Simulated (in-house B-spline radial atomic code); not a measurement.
# At⁴⁰⁺: excited configurations in jj coupling

Wanted: excitation energies of At⁴⁰⁺ as differences of total energies (ΔSCF).

Method: Dirac-Hartree-Fock, average of configuration, Fermi nucleus, basis-set limit. Code: in-house B-spline radial atomic code version 1.

**1. Starting point**

| Property | Result |
| --- | --- |
| element | astatine (Z = 85) |
| charge | +40 |
| electrons | 45 |
| configuration | 1s2 2s2 2p6 3s2 3p6 3d10 4s2 4p6 4d-4 4d+5 |
| Hamiltonian | Dirac-Coulomb |
| nucleus | Fermi, rms radius 5.539 fm |

In configurations, a minus sign after the shell means j = l − 1/2 and a plus sign j = l + 1/2; the count of electrons follows.

Input settings:

```ini
Z = 85
electrons = 45.0
configuration = 1s2 2s2 2p6 3s2 3p6 3d10 4s2 4p6 4d-4 4d+5
hamiltonian = dirac
method = hf
spin_polarised = False
nucleus = fermi
rms_radius = 5.539118752509976
mass_number = 210
atomic_mass = 209.987147423
speed_of_light = 137.035999084
```

From the earlier run of the reference: total energy -21949.147635 hartree. Levels, eight at most:

```csv
orbital,occupation,energy (eV),<r> (bohr)
3p3/2,4,-5164.84,0.1709
3d3/2,4,-4661.99,0.1481
3d5/2,6,-4535.02,0.1532
4s1/2,2,-2601.42,0.3403
4p1/2,2,-2460.98,0.3373
4p3/2,4,-2275.84,0.3625
4d3/2,4,-2050.18,0.3530
4d5/2,5,-2012.81,0.3603
```

**2. Configuration 1s2 2s2 2p6 3s2 3p6 3d10 4s2 4p6 4d-3 4d+5 5g+1**

Settings: those of step 1 with these lines changed.

```diff
@@ -2,3 +2,3 @@
 electrons = 45.0
-configuration = 1s2 2s2 2p6 3s2 3p6 3d10 4s2 4p6 4d-4 4d+5
+configuration = 1s2 2s2 2p6 3s2 3p6 3d10 4s2 4p6 4d-3 4d+5 5g+1
 hamiltonian = dirac
```

The program writes no log. Results of the run, from its result record (rounded, main fields):

```text
{
  "status": "converged",
  "iterations": 8,
  "energy [hartree]": {"total": -21908.7427659, "kinetic": 25993.4071574, "nuclear": -52748.0322409, "coulomb": 5177.66546912, "exact_exchange": -331.783151511},
  "breit [hartree]": {"gaunt": 31.05577, "retardation": -3.262566, "frequency_dependence": -0.6795788},
  "qed [hartree]": {"self_energy": 24.28259, "uehling": -5.403255, "wichmann_kroll": 0.2609164},
  "recoil [hartree]": 0.03491732,
  "total_with_corrections [hartree]": -21862.4539734,
  "orbitals [hartree, bohr; first row names the columns]": [
    ["name", "occ", "eps", "<r>"],
    ["1s1/2", 2.0, -3606.9341, 0.015288],
    ["2s1/2", 2.0, -712.88224, 0.06356],
    ["2p1/2", 2.0, -686.88572, 0.052032],
    ["2p3/2", 4.0, -591.25297, 0.061285],
    ["3s1/2", 2.0, -224.74196, 0.16385],
    ["3p1/2", 2.0, -213.15899, 0.15466],
    ["3p3/2", 4.0, -190.95241, 0.17071],
    ["3d3/2", 4.0, -172.47317, 0.14815],
    ["3d5/2", 6.0, -167.87194, 0.15297],
    ["4s1/2", 2.0, -96.252854, 0.33926],
    ["4p1/2", 2.0, -90.94368, 0.33615],
    ["4p3/2", 4.0, -84.276138, 0.36118],
    ["4d3/2", 3.0, -76.004979, 0.3511],
    ["4d5/2", 5.0, -74.663159, 0.35852],
    ["5g9/2", 1.0, -34.880187, 0.62174]
  ],
  "sum_r [bohr^k]": {"-1": 620.6417, "1": 9.600344, "2": 3.244396},
  "energy_minus_base [hartree]": 40.4048689,
  "energy_minus_base_with_corrections [hartree]": 40.3418533
}
```

Wall time 0.66 s (1 thread, shared host).

energy_minus_base is the energy less that of the reference run.

**3. Run with 1s2 2s2 2p6 3s2 3p6 3d10 4s2 4p-2 4p+3 4d-3 4d+6 7p-1**

Settings: those of step 2 with these lines changed.

```diff
@@ -2,3 +2,3 @@
 electrons = 45.0
-configuration = 1s2 2s2 2p6 3s2 3p6 3d10 4s2 4p6 4d-3 4d+5 5g+1
+configuration = 1s2 2s2 2p6 3s2 3p6 3d10 4s2 4p-2 4p+3 4d-3 4d+6 7p-1
 hamiltonian = dirac
```

Results of the run:

```text
{
  "status": "converged",
  "iterations": 8,
  "energy [hartree]": {"total": -21886.3227271, "kinetic": 25970.0350426, "nuclear": -52669.1460958, "coulomb": 5143.50631631, "exact_exchange": -330.717990202},
  "breit [hartree]": {"gaunt": 31.0176, "retardation": -3.2549, "frequency_dependence": -0.670626},
  "qed [hartree]": {"self_energy": 24.27146, "uehling": -5.403604, "wichmann_kroll": 0.2609286},
  "recoil [hartree]": 0.03480175,
  "total_with_corrections [hartree]": -21840.0670663,
  "orbitals [hartree, bohr; first row names the columns]": [
    ["name", "occ", "eps", "<r>"],
    ["1s1/2", 2.0, -3607.8107, 0.015288],
    ["2s1/2", 2.0, -713.60978, 0.063559],
    ["2p1/2", 2.0, -687.63805, 0.052028],
    ["2p3/2", 4.0, -591.97965, 0.061291],
    ["3s1/2", 2.0, -225.49436, 0.16389],
    ["3p1/2", 2.0, -213.92978, 0.15468],
    ["3p3/2", 4.0, -191.68359, 0.17097],
    ["3d3/2", 4.0, -173.2199, 0.1482],
    ["3d5/2", 6.0, -168.65573, 0.15279],
    ["4s1/2", 2.0, -96.898045, 0.33908],
    ["4p1/2", 2.0, -91.702883, 0.33592],
    ["4p3/2", 3.0, -85.161179, 0.3606],
    ["4d3/2", 3.0, -76.767517, 0.3508],
    ["4d5/2", 6.0, -75.318333, 0.35833],
    ["7p1/2", 1.0, -22.204267, 1.3673]
  ],
  "sum_r [bohr^k]": {"-1": 619.7136, "1": 10.33901, "2": 4.900323},
  "energy_minus_base [hartree]": 62.8249077,
  "energy_minus_base_with_corrections [hartree]": 62.7287604
}
```

Wall time 0.58 s (1 thread, shared host).

**4. Run with 1s2 2s2 2p6 3s2 3p6 3d10 4s2 4p-2 4p+3 4d-3 4d+6 8p+1**

Settings: those of step 3 with these lines changed.

```diff
@@ -2,3 +2,3 @@
 electrons = 45.0
-configuration = 1s2 2s2 2p6 3s2 3p6 3d10 4s2 4p-2 4p+3 4d-3 4d+6 7p-1
+configuration = 1s2 2s2 2p6 3s2 3p6 3d10 4s2 4p-2 4p+3 4d-3 4d+6 8p+1
 hamiltonian = dirac
```

Results of the run:

```text
{
  "status": "converged",
  "iterations": 8,
  "energy [hartree]": {"total": -21880.0304337, "kinetic": 25961.5934973, "nuclear": -52643.7077703, "coulomb": 5132.74302002, "exact_exchange": -330.659180684},
  "breit [hartree]": {"gaunt": 31.00596, "retardation": -3.254009, "frequency_dependence": -0.6716801},
  "qed [hartree]": {"self_energy": 24.27135, "uehling": -5.40328, "wichmann_kroll": 0.26091},
  "recoil [hartree]": 0.03480243,
  "total_with_corrections [hartree]": -21833.7863749,
  "orbitals [hartree, bohr; first row names the columns]": [
    ["name", "occ", "eps", "<r>"],
    ["1s1/2", 2.0, -3608.0971, 0.015288],
    ["2s1/2", 2.0, -713.87171, 0.063558],
    ["2p1/2", 2.0, -687.89443, 0.052028],
    ["2p3/2", 4.0, -592.24479, 0.06129],
    ["3s1/2", 2.0, -225.74051, 0.16389],
    ["3p1/2", 2.0, -214.16883, 0.15469],
    ["3p3/2", 4.0, -191.93152, 0.17095],
    ["3d3/2", 4.0, -173.4659, 0.14819],
    ["3d5/2", 6.0, -168.90402, 0.15278],
    ["4s1/2", 2.0, -97.124826, 0.33903],
    ["4p1/2", 2.0, -91.921071, 0.33591],
    ["4p3/2", 3.0, -85.388414, 0.36051],
    ["4d3/2", 3.0, -76.990934, 0.35073],
    ["4d5/2", 6.0, -75.544482, 0.35825],
    ["8p3/2", 1.0, -15.911665, 1.9139]
  ],
  "sum_r [bohr^k]": {"-1": 619.4144, "1": 10.88432, "2": 6.897293},
  "energy_minus_base [hartree]": 69.117201,
  "energy_minus_base_with_corrections [hartree]": 69.0094518
}
```

Run time: 0.61 s. Hardware: 1 thread, shared host.

**5. Configuration 1s2 2s2 2p6 3s2 3p6 3d10 4s2 4p6 4d-3 4d+5 6p+1**

Settings: those of step 4 with these lines changed.

```diff
@@ -2,3 +2,3 @@
 electrons = 45.0
-configuration = 1s2 2s2 2p6 3s2 3p6 3d10 4s2 4p-2 4p+3 4d-3 4d+6 8p+1
+configuration = 1s2 2s2 2p6 3s2 3p6 3d10 4s2 4p6 4d-3 4d+5 6p+1
 hamiltonian = dirac
```

Results of the run:

```text
{
  "status": "converged",
  "iterations": 8,
  "energy [hartree]": {"total": -21904.2975455, "kinetic": 25989.9591529, "nuclear": -52718.8534378, "coulomb": 5156.33003744, "exact_exchange": -331.733298015},
  "breit [hartree]": {"gaunt": 31.08298, "retardation": -3.267506, "frequency_dependence": -0.6814711},
  "qed [hartree]": {"self_energy": 24.28538, "uehling": -5.4032, "wichmann_kroll": 0.2609155},
  "recoil [hartree]": 0.03486974,
  "total_with_corrections [hartree]": -21857.9855706,
  "orbitals [hartree, bohr; first row names the columns]": [
    ["name", "occ", "eps", "<r>"],
    ["1s1/2", 2.0, -3607.2906, 0.015289],
    ["2s1/2", 2.0, -713.30098, 0.063562],
    ["2p1/2", 2.0, -687.28798, 0.052035],
    ["2p3/2", 4.0, -591.67365, 0.061288],
    ["3s1/2", 2.0, -225.24085, 0.16387],
    ["3p1/2", 2.0, -213.64914, 0.15469],
    ["3p3/2", 4.0, -191.45818, 0.17073],
    ["3d3/2", 4.0, -172.9591, 0.14819],
    ["3d5/2", 6.0, -168.36163, 0.153],
    ["4s1/2", 2.0, -96.788065, 0.33911],
    ["4p1/2", 2.0, -91.478322, 0.33603],
    ["4p3/2", 4.0, -84.801719, 0.36089],
    ["4d3/2", 3.0, -76.533918, 0.35088],
    ["4d5/2", 5.0, -75.170926, 0.35817],
    ["6p3/2", 1.0, -30.432281, 0.99474]
  ],
  "sum_r [bohr^k]": {"-1": 620.2984, "1": 9.969824, "2": 3.919932},
  "energy_minus_base [hartree]": 44.8500892,
  "energy_minus_base_with_corrections [hartree]": 44.8102561
}
```

Run time: 0.56 s. Hardware: 1 thread, shared host.

**6. Configuration 1s2 2s2 2p6 3s2 3p6 3d10 4s2 4p6 4d-4 4d+4 5s1**

Settings: those of step 5 with these lines changed.

```diff
@@ -2,3 +2,3 @@
 electrons = 45.0
-configuration = 1s2 2s2 2p6 3s2 3p6 3d10 4s2 4p6 4d-3 4d+5 6p+1
+configuration = 1s2 2s2 2p6 3s2 3p6 3d10 4s2 4p6 4d-4 4d+4 5s1
 hamiltonian = dirac
```

Results of the run:

```text
{
  "status": "converged",
  "iterations": 8,
  "energy [hartree]": {"total": -21926.9204027, "kinetic": 26023.4967753, "nuclear": -52804.4052951, "coulomb": 5186.79515096, "exact_exchange": -332.807033933},
  "breit [hartree]": {"gaunt": 31.12788, "retardation": -3.268682, "frequency_dependence": -0.6778258},
  "qed [hartree]": {"self_energy": 24.3194, "uehling": -5.412053, "wichmann_kroll": 0.2613218},
  "recoil [hartree]": 0.03490504,
  "total_with_corrections [hartree]": -21880.535457,
  "orbitals [hartree, bohr; first row names the columns]": [
    ["name", "occ", "eps", "<r>"],
    ["1s1/2", 2.0, -3606.4486, 0.015289],
    ["2s1/2", 2.0, -712.54947, 0.063563],
    ["2p1/2", 2.0, -686.56755, 0.052041],
    ["2p3/2", 4.0, -590.86176, 0.06129],
    ["3s1/2", 2.0, -224.57205, 0.16388],
    ["3p1/2", 2.0, -212.97492, 0.15473],
    ["3p3/2", 4.0, -190.75631, 0.17076],
    ["3d3/2", 4.0, -172.3361, 0.148],
    ["3d5/2", 6.0, -167.61105, 0.15307],
    ["4s1/2", 2.0, -96.247085, 0.33931],
    ["4p1/2", 2.0, -91.106512, 0.33629],
    ["4p3/2", 4.0, -84.13807, 0.36154],
    ["4d3/2", 4.0, -75.985358, 0.35162],
    ["4d5/2", 4.0, -74.582589, 0.3588],
    ["5s1/2", 1.0, -51.692828, 0.60274]
  ],
  "sum_r [bohr^k]": {"-1": 621.305, "1": 9.579357, "2": 3.221793},
  "energy_minus_base [hartree]": 22.227232,
  "energy_minus_base_with_corrections [hartree]": 22.2603697
}
```

Wall time 0.52 s (1 thread, shared host).

**7. Run with 1s2 2s2 2p6 3s2 3p6 3d10 4s2 4p6 4d-3 4d+6**

Settings: those of step 6 with these lines changed.

```diff
@@ -2,3 +2,3 @@
 electrons = 45.0
-configuration = 1s2 2s2 2p6 3s2 3p6 3d10 4s2 4p6 4d-4 4d+4 5s1
+configuration = 1s2 2s2 2p6 3s2 3p6 3d10 4s2 4p6 4d-3 4d+6
 hamiltonian = dirac
```

Results of the run:

```text
{
  "status": "converged",
  "iterations": 8,
  "energy [hartree]": {"total": -21947.8151614, "kinetic": 26031.7128742, "nuclear": -52869.9484976, "coulomb": 5226.6175061, "exact_exchange": -336.197044179},
  "breit [hartree]": {"gaunt": 31.11066, "retardation": -3.272587, "frequency_dependence": -0.6796863},
  "qed [hartree]": {"self_energy": 24.28025, "uehling": -5.402401, "wichmann_kroll": 0.2608752},
  "recoil [hartree]": 0.03486139,
  "total_with_corrections [hartree]": -21901.483186,
  "orbitals [hartree, bohr; first row names the columns]": [
    ["name", "occ", "eps", "<r>"],
    ["1s1/2", 2.0, -3605.4747, 0.015288],
    ["2s1/2", 2.0, -711.47272, 0.063567],
    ["2p1/2", 2.0, -685.43462, 0.052037],
    ["2p3/2", 4.0, -589.8582, 0.061296],
    ["3s1/2", 2.0, -223.62256, 0.16398],
    ["3p1/2", 2.0, -212.00906, 0.1548],
    ["3p3/2", 4.0, -189.85758, 0.1709],
    ["3d3/2", 4.0, -171.29156, 0.14834],
    ["3d5/2", 6.0, -166.7532, 0.15294],
    ["4s1/2", 2.0, -95.622992, 0.34025],
    ["4p1/2", 2.0, -90.25888, 0.3373],
    ["4p3/2", 4.0, -83.751394, 0.36237],
    ["4d3/2", 3.0, -75.338408, 0.35278],
    ["4d5/2", 6.0, -74.005692, 0.36036]
  ],
  "sum_r [bohr^k]": {"-1": 622.076, "1": 9.364221, "2": 2.985887},
  "energy_minus_base [hartree]": 1.3324733,
  "energy_minus_base_with_corrections [hartree]": 1.31264078
}
```

Wall time 0.46 s (1 thread, shared host).

**8. The excitation energies**

| net move | configuration | energy above the reference (eV) | with Breit, QED, recoil (eV) | largest <r> (bohr) |
| --- | --- | --- | --- | --- |
| 4d3/2 → 4d5/2 | 1s2 2s2 2p6 3s2 3p6 3d10 4s2 4p6 4d-3 4d+6 | 36.258 | 35.719 | 0.362 |
| 4d5/2 → 5s | 1s2 2s2 2p6 3s2 3p6 3d10 4s2 4p6 4d-4 4d+4 5s1 | 604.83 | 605.74 | 0.603 |
| 4d3/2 → 5g9/2 | 1s2 2s2 2p6 3s2 3p6 3d10 4s2 4p6 4d-3 4d+5 5g+1 | 1099.47 | 1097.76 | 0.622 |
| 4d3/2 → 6p3/2 | 1s2 2s2 2p6 3s2 3p6 3d10 4s2 4p6 4d-3 4d+5 6p+1 | 1220.43 | 1219.35 | 0.995 |
| 4d3/2, 4p3/2 → 4d5/2, 7p1/2 | 1s2 2s2 2p6 3s2 3p6 3d10 4s2 4p-2 4p+3 4d-3 4d+6 7p-1 | 1709.55 | 1706.94 | 1.37 |
| 4d3/2, 4p3/2 → 4d5/2, 8p3/2 | 1s2 2s2 2p6 3s2 3p6 3d10 4s2 4p-2 4p+3 4d-3 4d+6 8p+1 | 1880.77 | 1877.84 | 1.91 |

At the bottom stands 4d3/2 → 4d5/2 (36.258 eV), at the top 4d3/2, 4p3/2 → 4d5/2, 8p3/2 (1880.77 eV). Two partly filled shells share a symmetry and can mix in the average, which may lower the energy, for: 4d3/2, 4p3/2 → 4d5/2, 8p3/2. These are averages over configurations, without correlation, not spectroscopic levels.
